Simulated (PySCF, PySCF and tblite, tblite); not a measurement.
# C₅H₁₀O₂: conformers and averaged spectra, part 2 of 3

PySCF and tblite. Atoms count from 0. Earlier steps stand in the parts before.

### Step 10. Shieldings, conformer 2: PBE0/pcSseg-1

Job settings and geometry (Å):

```
{"job": {"xc": "PBE0", "basis": "pcSseg-1", "kind": "nmr", "pop": false}, "charge": 0, "multiplicity": 1}
C     -1.726488     0.640319    -0.303195
C     -0.760005    -0.440412     0.161597
C      0.121267    -0.939911    -0.984011
O      1.023536     0.062806    -1.388847
C      1.819046     0.483974    -0.329594
O      1.083587     1.019377     0.721424
C      0.182654     0.074511     1.250228
H     -2.394174     0.264588    -1.093979
H     -1.170602     1.498987    -0.706087
H     -2.353472     0.998782     0.527807
H     -1.323868    -1.299102     0.566872
H     -0.476273    -1.210479    -1.867034
H      0.681856    -1.843282    -0.662475
H      2.480263     1.275607    -0.706988
H      2.429513    -0.373661     0.041578
H      0.744787    -0.774273     1.694321
H     -0.368626     0.574198     2.060435
```

What it wrote:

```text
coarse grid: 13808 points
cycle   1  E = -346.3832593489  dE =  9.829e-01  |g| = 7.333e-01  |ddm| = 3.488e+00
cycle   2  E = -346.2974014315  dE =  8.586e-02  |g| = 1.017e+00  |ddm| = 1.348e+00
cycle   3  E = -346.4820617588  dE = -1.847e-01  |g| = 7.373e-02  |ddm| = 8.674e-01
cycle   4  E = -346.4829065606  dE = -8.448e-04  |g| = 2.971e-02  |ddm| = 7.068e-02
cycle   5  E = -346.4831093342  dE = -2.028e-04  |g| = 7.904e-03  |ddm| = 3.150e-02
cycle   6  E = -346.4831231182  dE = -1.378e-05  |g| = 8.375e-04  |ddm| = 6.976e-03
cycle   7  E = -346.4831232550  dE = -1.368e-07  |g| = 3.133e-04  |ddm| = 9.828e-04
final grid: 132176 points
cycle   8  E = -346.5481275933  dE = -3.199e-05  |g| = 1.380e-02  |ddm| = 2.794e-02
cycle   9  E = -346.5480944417  dE =  3.315e-05  |g| = 1.946e-02  |ddm| = 2.046e-02
cycle  10  E = -346.5481630782  dE = -6.864e-05  |g| = 1.094e-03  |ddm| = 1.249e-02
cycle  11  E = -346.5481633466  dE = -2.684e-07  |g| = 1.904e-04  |ddm| = 1.177e-03
cycle  12  E = -346.5481633540  dE = -7.381e-09  |g| = 4.182e-05  |ddm| = 1.916e-04
cycle  13  E = -346.5481633543  dE = -3.024e-10  |g| = 1.783e-05  |ddm| = 4.783e-05
converged SCF energy = -346.5481633543

GIAO shielding tensors (ppm)
atom      isotropic    diamagn.    paramagn.     s11        s22        s33       span
  0 C      166.925     246.708     -79.783    142.787    172.668    185.320     42.532
  1 C      152.226     249.182     -96.955    144.728    145.468    166.483     21.755
  2 C      111.539     245.635    -134.096     91.198    103.490    139.927     48.729
  3 O      272.024     396.505    -124.481    189.409    297.852    328.809    139.400
  4 C       88.614     241.442    -152.828     66.344     89.116    110.382     44.038
  5 O      272.068     396.614    -124.546    189.494    297.955    328.753    139.259
  6 C      111.607     245.489    -133.882     91.276    103.489    140.055     48.779
  7 H       30.370      29.347       1.022     26.003     28.011     37.095     11.093
  8 H       28.999      29.751      -0.751     24.794     29.219     32.985      8.190
  9 H       30.369      29.382       0.987     26.005     28.003     37.099     11.094
 10 H       30.453      32.229      -1.777     25.654     29.006     36.697     11.043
 11 H       27.601      29.999      -2.398     23.937     26.500     32.365      8.428
 12 H       27.677      30.520      -2.843     23.601     27.069     32.360      8.759
 13 H       26.320      27.376      -1.056     22.101     25.277     31.583      9.482
 14 H       26.812      28.705      -1.893     21.678     26.876     31.884     10.206
 15 H       27.675      30.586      -2.911     23.590     27.072     32.362      8.772
 16 H       27.601      30.077      -2.476     23.932     26.506     32.365      8.433
```

It took 17 s on 1 thread of Arm Neoverse V1, shared host; peak memory 0.98 GiB.

Key values: HOMO -7.58 eV, LUMO 1.33 eV; dipole 1.94 D.

### Step 11. Single-point energy, conformer 2: PBE0/def2-TZVP

Changed since step 10:

```diff
@@ -1,2 +1,2 @@
-{"job": {"xc": "PBE0", "basis": "pcSseg-1", "kind": "nmr", "pop": false}, "charge": 0, "multiplicity": 1}
+{"job": {"xc": "PBE0", "basis": "def2-TZVP", "kind": "sp"}, "charge": 0, "multiplicity": 1}
 C     -1.726488     0.640319    -0.303195
```

What it wrote:

```text
coarse grid: 13808 points
cycle   1  E = -346.6220947955  dE =  9.717e-01  |g| = 7.569e-01  |ddm| = 2.944e+00
cycle   2  E = -346.5110979134  dE =  1.110e-01  |g| = 1.098e+00  |ddm| = 1.641e+00
cycle   3  E = -346.7264290516  dE = -2.153e-01  |g| = 8.120e-02  |ddm| = 1.141e+00
cycle   4  E = -346.7274463281  dE = -1.017e-03  |g| = 3.473e-02  |ddm| = 8.526e-02
cycle   5  E = -346.7277161407  dE = -2.698e-04  |g| = 9.632e-03  |ddm| = 3.297e-02
cycle   6  E = -346.7277365859  dE = -2.045e-05  |g| = 1.189e-03  |ddm| = 9.221e-03
cycle   7  E = -346.7277368601  dE = -2.742e-07  |g| = 4.733e-04  |ddm| = 1.691e-03
final grid: 132176 points
cycle   8  E = -346.7178289737  dE = -8.551e-05  |g| = 1.336e-02  |ddm| = 1.078e-01
cycle   9  E = -346.7177974950  dE =  3.148e-05  |g| = 1.888e-02  |ddm| = 1.968e-02
cycle  10  E = -346.7178611969  dE = -6.370e-05  |g| = 1.249e-03  |ddm| = 1.106e-02
cycle  11  E = -346.7178615104  dE = -3.135e-07  |g| = 3.351e-04  |ddm| = 1.470e-03
cycle  12  E = -346.7178615352  dE = -2.477e-08  |g| = 7.034e-05  |ddm| = 5.334e-04
cycle  13  E = -346.7178615361  dE = -9.071e-10  |g| = 2.378e-05  |ddm| = 9.268e-05
converged SCF energy = -346.7178615361
```

Wall time 17 s (1 thread of Arm Neoverse V1, shared host); peak memory 1 GiB.

Key values: HOMO -7.58 eV, LUMO 1.13 eV; dipole 1.83 D.

### Step 12. Shieldings, conformer 3: PBE0/pcSseg-1

Job settings and geometry (Å):

```
{"job": {"xc": "PBE0", "basis": "pcSseg-1", "kind": "nmr", "pop": false}, "charge": 0, "multiplicity": 1}
C     -1.924522     0.110132    -0.425823
C     -0.746922     0.033708     0.533016
C      0.086261    -1.235511     0.288340
O      1.426714    -1.018412     0.658361
C      2.050140    -0.100666    -0.185611
O      1.178295     0.900465    -0.614461
C      0.223689     1.213340     0.373702
H     -2.546893    -0.797577    -0.377138
H     -1.564156     0.218430    -1.461514
H     -2.572458     0.970781    -0.199806
H     -1.116993     0.028831     1.572260
H      0.022008    -1.524926    -0.779920
H     -0.277882    -2.083837     0.884459
H      2.433386    -0.584766    -1.106113
H      2.898110     0.316871     0.392817
H      0.721151     1.442956     1.334876
H     -0.296926     2.122212     0.038334
```

What it wrote:

```text
coarse grid: 13808 points
cycle   1  E = -346.3798419324  dE =  9.658e-01  |g| = 7.216e-01  |ddm| = 3.515e+00
cycle   2  E = -346.3112162357  dE =  6.863e-02  |g| = 9.656e-01  |ddm| = 1.184e+00
cycle   3  E = -346.4745461625  dE = -1.633e-01  |g| = 7.088e-02  |ddm| = 7.232e-01
cycle   4  E = -346.4752959493  dE = -7.498e-04  |g| = 2.968e-02  |ddm| = 6.407e-02
cycle   5  E = -346.4754985592  dE = -2.026e-04  |g| = 7.040e-03  |ddm| = 3.028e-02
cycle   6  E = -346.4755090029  dE = -1.044e-05  |g| = 1.398e-03  |ddm| = 6.085e-03
cycle   7  E = -346.4755093316  dE = -3.287e-07  |g| = 4.860e-04  |ddm| = 1.172e-03
final grid: 132176 points
cycle   8  E = -346.5401273035  dE = -3.015e-05  |g| = 1.379e-02  |ddm| = 2.581e-02
cycle   9  E = -346.5400946269  dE =  3.268e-05  |g| = 1.936e-02  |ddm| = 2.039e-02
cycle  10  E = -346.5401628293  dE = -6.820e-05  |g| = 1.031e-03  |ddm| = 1.234e-02
cycle  11  E = -346.5401630603  dE = -2.309e-07  |g| = 1.656e-04  |ddm| = 1.004e-03
cycle  12  E = -346.5401630653  dE = -5.063e-09  |g| = 5.758e-05  |ddm| = 1.712e-04
cycle  13  E = -346.5401630658  dE = -4.521e-10  |g| = 2.826e-05  |ddm| = 5.412e-05
converged SCF energy = -346.5401630658

GIAO shielding tensors (ppm)
atom      isotropic    diamagn.    paramagn.     s11        s22        s33       span
  0 C      167.052     247.286     -80.234    151.317    165.257    184.583     33.266
  1 C      150.571     249.345     -98.775    137.242    155.476    158.995     21.753
  2 C      116.810     246.554    -129.744     86.958    107.145    156.328     69.370
  3 O      288.465     396.773    -108.308    251.133    275.932    338.332     87.199
  4 C       89.689     239.828    -150.139     71.726     86.512    110.829     39.103
  5 O      299.137     397.925     -98.788    273.604    282.388    341.420     67.816
  6 C      118.132     245.934    -127.802     97.304    111.436    145.657     48.353
  7 H       30.618      29.204       1.414     25.988     28.344     37.521     11.533
  8 H       30.118      30.166      -0.049     26.133     29.291     34.929      8.796
  9 H       30.476      29.166       1.310     26.223     27.620     37.585     11.362
 10 H       29.468      32.217      -2.749     25.815     27.870     34.719      8.904
 11 H       28.375      31.158      -2.783     23.861     28.975     32.289      8.428
 12 H       27.539      29.840      -2.301     23.453     27.135     32.028      8.575
 13 H       26.362      28.061      -1.700     21.596     25.404     32.085     10.490
 14 H       26.328      27.586      -1.257     21.380     25.473     32.132     10.752
 15 H       27.633      30.493      -2.859     23.520     26.602     32.777      9.257
 16 H       28.108      30.310      -2.202     24.099     27.555     32.669      8.570
```

Run time: 16 s. Hardware: 1 thread of Arm Neoverse V1, shared host; peak memory 0.98 GiB.

This run: HOMO -7.16 eV, LUMO 1.46 eV; dipole 1.15 D.

### Step 13. Single-point energy, conformer 3: PBE0/def2-TZVP

Changed since step 12:

```diff
@@ -1,2 +1,2 @@
-{"job": {"xc": "PBE0", "basis": "pcSseg-1", "kind": "nmr", "pop": false}, "charge": 0, "multiplicity": 1}
+{"job": {"xc": "PBE0", "basis": "def2-TZVP", "kind": "sp"}, "charge": 0, "multiplicity": 1}
 C     -1.924522     0.110132    -0.425823
```

What it wrote:

```text
coarse grid: 13808 points
cycle   1  E = -346.6197127278  dE =  9.534e-01  |g| = 7.442e-01  |ddm| = 2.924e+00
cycle   2  E = -346.5297511202  dE =  8.996e-02  |g| = 1.042e+00  |ddm| = 1.587e+00
cycle   3  E = -346.7197036949  dE = -1.900e-01  |g| = 7.880e-02  |ddm| = 1.082e+00
cycle   4  E = -346.7205899800  dE = -8.863e-04  |g| = 3.572e-02  |ddm| = 7.378e-02
cycle   5  E = -346.7208773663  dE = -2.874e-04  |g| = 8.522e-03  |ddm| = 3.222e-02
cycle   6  E = -346.7208924323  dE = -1.507e-05  |g| = 1.731e-03  |ddm| = 7.534e-03
cycle   7  E = -346.7208929003  dE = -4.681e-07  |g| = 7.243e-04  |ddm| = 1.660e-03
final grid: 132176 points
cycle   8  E = -346.7106037322  dE = -8.272e-05  |g| = 1.359e-02  |ddm| = 8.114e-02
cycle   9  E = -346.7105713637  dE =  3.237e-05  |g| = 1.914e-02  |ddm| = 1.872e-02
cycle  10  E = -346.7106372045  dE = -6.584e-05  |g| = 1.247e-03  |ddm| = 1.159e-02
cycle  11  E = -346.7106375089  dE = -3.044e-07  |g| = 3.165e-04  |ddm| = 1.510e-03
cycle  12  E = -346.7106375286  dE = -1.966e-08  |g| = 9.989e-05  |ddm| = 4.031e-04
cycle  13  E = -346.7106375301  dE = -1.473e-09  |g| = 4.108e-05  |ddm| = 9.834e-05
cycle  14  E = -346.7106375303  dE = -2.933e-10  |g| = 6.632e-06  |ddm| = 3.250e-05
converged SCF energy = -346.7106375303
```

It took 18 s on 1 thread of Arm Neoverse V1, shared host; peak memory 1 GiB.

In short: HOMO -7.17 eV, LUMO 1.25 eV; dipole 1.12 D.

### Step 14. Shieldings, conformer 4: PBE0/pcSseg-1

Job settings and geometry (Å):

```
{"job": {"xc": "PBE0", "basis": "pcSseg-1", "kind": "nmr", "pop": false}, "charge": 0, "multiplicity": 1}
C     -2.015768    -0.169985    -0.074034
C     -0.509583    -0.131150    -0.262615
C      0.065578     1.271592    -0.113865
O      1.453680     1.295298    -0.356645
C      2.101926     0.101022    -0.023316
O      1.505486    -0.539229     1.050027
C      0.223141    -1.040525     0.732898
H     -2.400540    -1.199122    -0.144448
H     -2.531425     0.430599    -0.838828
H     -2.299323     0.225451     0.914896
H     -0.278303    -0.465302    -1.289390
H     -0.154091     1.649776     0.904849
H     -0.402999     1.965173    -0.829759
H      3.132454     0.353496     0.267133
H      2.136170    -0.576535    -0.906997
H      0.296291    -2.074353     0.341326
H     -0.329691    -1.084178     1.685451
```

What it wrote:

```text
coarse grid: 13808 points
cycle   1  E = -346.3767702712  dE =  9.754e-01  |g| = 7.267e-01  |ddm| = 3.497e+00
cycle   2  E = -346.3061664563  dE =  7.060e-02  |g| = 9.768e-01  |ddm| = 1.257e+00
cycle   3  E = -346.4723779709  dE = -1.662e-01  |g| = 7.515e-02  |ddm| = 7.649e-01
cycle   4  E = -346.4732438368  dE = -8.659e-04  |g| = 3.282e-02  |ddm| = 7.020e-02
cycle   5  E = -346.4735012745  dE = -2.574e-04  |g| = 6.269e-03  |ddm| = 3.285e-02
cycle   6  E = -346.4735099052  dE = -8.631e-06  |g| = 9.204e-04  |ddm| = 5.824e-03
final grid: 132176 points
cycle   7  E = -346.5385191926  dE = -3.410e-05  |g| = 1.412e-02  |ddm| = 2.890e-02
cycle   8  E = -346.5384814551  dE =  3.774e-05  |g| = 2.024e-02  |ddm| = 2.178e-02
cycle   9  E = -346.5385564468  dE = -7.499e-05  |g| = 9.474e-04  |ddm| = 1.336e-02
cycle  10  E = -346.5385566456  dE = -1.987e-07  |g| = 1.953e-04  |ddm| = 1.039e-03
cycle  11  E = -346.5385566536  dE = -8.079e-09  |g| = 3.892e-05  |ddm| = 2.080e-04
cycle  12  E = -346.5385566539  dE = -2.615e-10  |g| = 1.757e-05  |ddm| = 4.837e-05
converged SCF energy = -346.5385566539

GIAO shielding tensors (ppm)
atom      isotropic    diamagn.    paramagn.     s11        s22        s33       span
  0 C      168.555     245.326     -76.771    151.946    165.837    187.881     35.935
  1 C      155.850     252.022     -96.172    151.418    156.409    159.724      8.306
  2 C      117.513     245.178    -127.665     90.367    105.876    156.295     65.928
  3 O      285.423     396.482    -111.059    224.443    275.651    356.174    131.730
  4 C       95.161     242.907    -147.746     75.134     94.995    115.353     40.219
  5 O      280.034     396.265    -116.230    208.812    305.307    325.985    117.173
  6 C      112.139     244.547    -132.408     89.668     95.621    151.127     61.459
  7 H       30.351      28.732       1.619     26.108     27.873     37.071     10.963
  8 H       30.444      28.720       1.725     25.875     27.740     37.718     11.844
  9 H       30.826      29.479       1.347     26.753     28.937     36.789     10.036
 10 H       29.299      33.270      -3.971     25.465     28.504     33.928      8.464
 11 H       27.725      30.851      -3.126     23.410     27.753     32.012      8.602
 12 H       27.585      30.105      -2.520     22.979     28.067     31.708      8.729
 13 H       26.516      27.133      -0.617     22.084     25.551     31.914      9.830
 14 H       26.517      29.808      -3.290     22.559     25.590     31.402      8.842
 15 H       27.366      29.958      -2.592     22.624     27.493     31.981      9.357
 16 H       27.977      30.460      -2.482     23.336     28.757     31.840      8.504
```

It took 16 s on 1 thread of Arm Neoverse V1, shared host; peak memory 0.99 GiB.

This run: HOMO -7.16 eV, LUMO 1.24 eV; dipole 2.16 D.

### Step 15. Single-point energy, conformer 4: PBE0/def2-TZVP

Changed since step 14:

```diff
@@ -1,2 +1,2 @@
-{"job": {"xc": "PBE0", "basis": "pcSseg-1", "kind": "nmr", "pop": false}, "charge": 0, "multiplicity": 1}
+{"job": {"xc": "PBE0", "basis": "def2-TZVP", "kind": "sp"}, "charge": 0, "multiplicity": 1}
 C     -2.015768    -0.169985    -0.074034
```

What it wrote:

```text
coarse grid: 13808 points
cycle   1  E = -346.6172489844  dE =  9.625e-01  |g| = 7.488e-01  |ddm| = 2.915e+00
cycle   2  E = -346.5251313119  dE =  9.212e-02  |g| = 1.052e+00  |ddm| = 1.683e+00
cycle   3  E = -346.7179163771  dE = -1.928e-01  |g| = 8.416e-02  |ddm| = 1.138e+00
cycle   4  E = -346.7189525308  dE = -1.036e-03  |g| = 3.950e-02  |ddm| = 7.743e-02
cycle   5  E = -346.7193195546  dE = -3.670e-04  |g| = 7.539e-03  |ddm| = 3.512e-02
cycle   6  E = -346.7193319081  dE = -1.235e-05  |g| = 1.086e-03  |ddm| = 7.192e-03
cycle   7  E = -346.7193321292  dE = -2.211e-07  |g| = 4.531e-04  |ddm| = 1.180e-03
final grid: 132176 points
cycle   8  E = -346.7096676359  dE = -9.067e-05  |g| = 1.380e-02  |ddm| = 8.499e-02
cycle   9  E = -346.7096329186  dE =  3.472e-05  |g| = 1.962e-02  |ddm| = 1.944e-02
cycle  10  E = -346.7097020159  dE = -6.910e-05  |g| = 1.300e-03  |ddm| = 1.248e-02
cycle  11  E = -346.7097023585  dE = -3.426e-07  |g| = 3.090e-04  |ddm| = 1.699e-03
cycle  12  E = -346.7097023795  dE = -2.099e-08  |g| = 6.218e-05  |ddm| = 4.147e-04
cycle  13  E = -346.7097023802  dE = -7.111e-10  |g| = 2.221e-05  |ddm| = 8.428e-05
converged SCF energy = -346.7097023802
```

It took 17 s on 1 thread of Arm Neoverse V1, shared host; peak memory 1 GiB.

In short: HOMO -7.18 eV, LUMO 1.02 eV; dipole 2.02 D.

### Step 16. Couplings, conformer 1: B3LYP/pcSseg-1+pcJ-1

Job settings and geometry (Å):

```
{"job": {"xc": "B3LYP", "basis": {"default": "pcSseg-1", "H": "pcJ-1"}, "nuclei": ["H", "F", "P", "Si", "B"], "kind": "j"}, "charge": 0, "multiplicity": 1}
C     -1.986783    -0.269441    -0.364072
C     -0.684863     0.102281     0.320961
C      0.228734    -1.102876     0.522980
O      1.464877    -0.715789     1.069283
C      2.091429     0.240356     0.279634
O      1.345480     1.404610     0.145041
C      0.101745     1.151287    -0.459237
H     -2.546438    -1.017321     0.218831
H     -1.804883    -0.695158    -1.365095
H     -2.638233     0.609274    -0.489700
H     -0.891843     0.525716     1.319285
H      0.385979    -1.611796    -0.453763
H     -0.217784    -1.835663     1.211965
H      2.300687    -0.187687    -0.729661
H      3.034844     0.508695     0.773054
H     -0.439664     2.108270    -0.505933
H      0.249716     0.797269    -1.503486
```

What it wrote:

```text
coarse grid: 13808 points
cycle   1  E = -346.7674310431  dE =  9.271e-01  |g| = 8.120e-01  |ddm| = 3.149e+00
cycle   2  E = -346.6361127366  dE =  1.313e-01  |g| = 1.186e+00  |ddm| = 1.647e+00
cycle   3  E = -346.8855120749  dE = -2.494e-01  |g| = 1.017e-01  |ddm| = 1.097e+00
cycle   4  E = -346.8871189577  dE = -1.607e-03  |g| = 4.456e-02  |ddm| = 1.009e-01
cycle   5  E = -346.8875981516  dE = -4.792e-04  |g| = 7.955e-03  |ddm| = 4.325e-02
cycle   6  E = -346.8876116156  dE = -1.346e-05  |g| = 1.467e-03  |ddm| = 7.510e-03
cycle   7  E = -346.8876120778  dE = -4.621e-07  |g| = 4.120e-04  |ddm| = 1.399e-03
final grid: 132176 points
cycle   8  E = -346.9658640591  dE = -5.249e-05  |g| = 7.804e-03  |ddm| = 2.760e-02
cycle   9  E = -346.9658515562  dE =  1.250e-05  |g| = 1.126e-02  |ddm| = 1.229e-02
cycle  10  E = -346.9658765285  dE = -2.497e-05  |g| = 9.816e-04  |ddm| = 7.705e-03
cycle  11  E = -346.9658767195  dE = -1.910e-07  |g| = 2.293e-04  |ddm| = 1.139e-03
cycle  12  E = -346.9658767302  dE = -1.069e-08  |g| = 4.604e-05  |ddm| = 2.293e-04
cycle  13  E = -346.9658767305  dE = -3.938e-10  |g| = 1.557e-05  |ddm| = 5.477e-05
converged SCF energy = -346.9658767305

Indirect spin-spin couplings (Hz)
  i      j    bonds     total        FC       PSO       DSO        SD
  7 H    8 H    2    -14.121   -14.023     2.224    -2.322         -
  7 H    9 H    2    -15.052   -14.936     2.297    -2.412         -
  7 H   10 H    3      3.893     3.953     0.171    -0.231         -
  7 H   11 H    4     -0.269    -0.224     0.133    -0.179         -
  7 H   13 H    6     -0.176    -0.018     0.797    -0.955         -
  7 H   14 H    6     -0.219    -0.009     1.070    -1.280         -
  7 H   15 H    4     -0.708    -0.510     1.206    -1.404         -
  7 H   16 H    4     -0.604    -0.417     1.207    -1.394         -
  8 H    9 H    2    -14.126   -14.028     2.223    -2.321         -
  8 H   10 H    3     15.164    15.524     2.260    -2.619         -
  8 H   12 H    4     -0.353    -0.241     0.447    -0.559         -
  8 H   14 H    6     -0.229    -0.017     1.012    -1.224         -
  8 H   15 H    4     -0.354    -0.243     0.448    -0.559         -
  9 H   10 H    3      3.900     3.960     0.170    -0.231         -
  9 H   11 H    4     -0.604    -0.417     1.207    -1.394         -
  9 H   12 H    4     -0.706    -0.508     1.206    -1.404         -
  9 H   13 H    6     -0.176    -0.018     0.797    -0.955         -
  9 H   14 H    6     -0.219    -0.009     1.070    -1.280         -
  9 H   16 H    4     -0.270    -0.224     0.133    -0.178         -
 10 H   11 H    3     11.253    11.634     2.156    -2.537         -
 10 H   12 H    3      4.950     4.920    -0.134     0.164         -
 10 H   13 H    5     -0.366    -0.052     1.427    -1.741         -
 10 H   14 H    5     -0.164     0.094     0.977    -1.235         -
 10 H   15 H    3      4.957     4.926    -0.135     0.166         -
 10 H   16 H    3     11.245    11.626     2.156    -2.537         -
 11 H   12 H    2    -12.614   -12.556     1.542    -1.600         -
 11 H   13 H    4      0.209    -0.065    -1.666     1.940         -
 11 H   14 H    4     -0.935    -0.605     1.484    -1.814         -
 11 H   15 H    4     -0.703    -0.443     1.351    -1.612         -
 12 H   13 H    4     -0.828    -0.517     1.460    -1.772         -
 12 H   14 H    4      0.353     0.658     1.764    -2.070         -
 12 H   15 H    4      2.213     2.475     1.582    -1.844         -
 12 H   16 H    4     -0.704    -0.443     1.351    -1.612         -
 13 H   14 H    2     -7.902    -7.803     1.701    -1.800         -
 13 H   15 H    4     -0.830    -0.518     1.461    -1.772         -
 13 H   16 H    4      0.209    -0.064    -1.663     1.936         -
 14 H   15 H    4      0.346     0.652     1.764    -2.069         -
 14 H   16 H    4     -0.937    -0.607     1.484    -1.814         -
 15 H   16 H    2    -12.616   -12.558     1.542    -1.600         -
```

It took 30 s on 1 thread of Arm Neoverse V1, shared host; peak memory 1 GiB.

In short: HOMO -7.30 eV, LUMO 1.04 eV; dipole 1.98 D.

(Continued in part 3 of 3.)
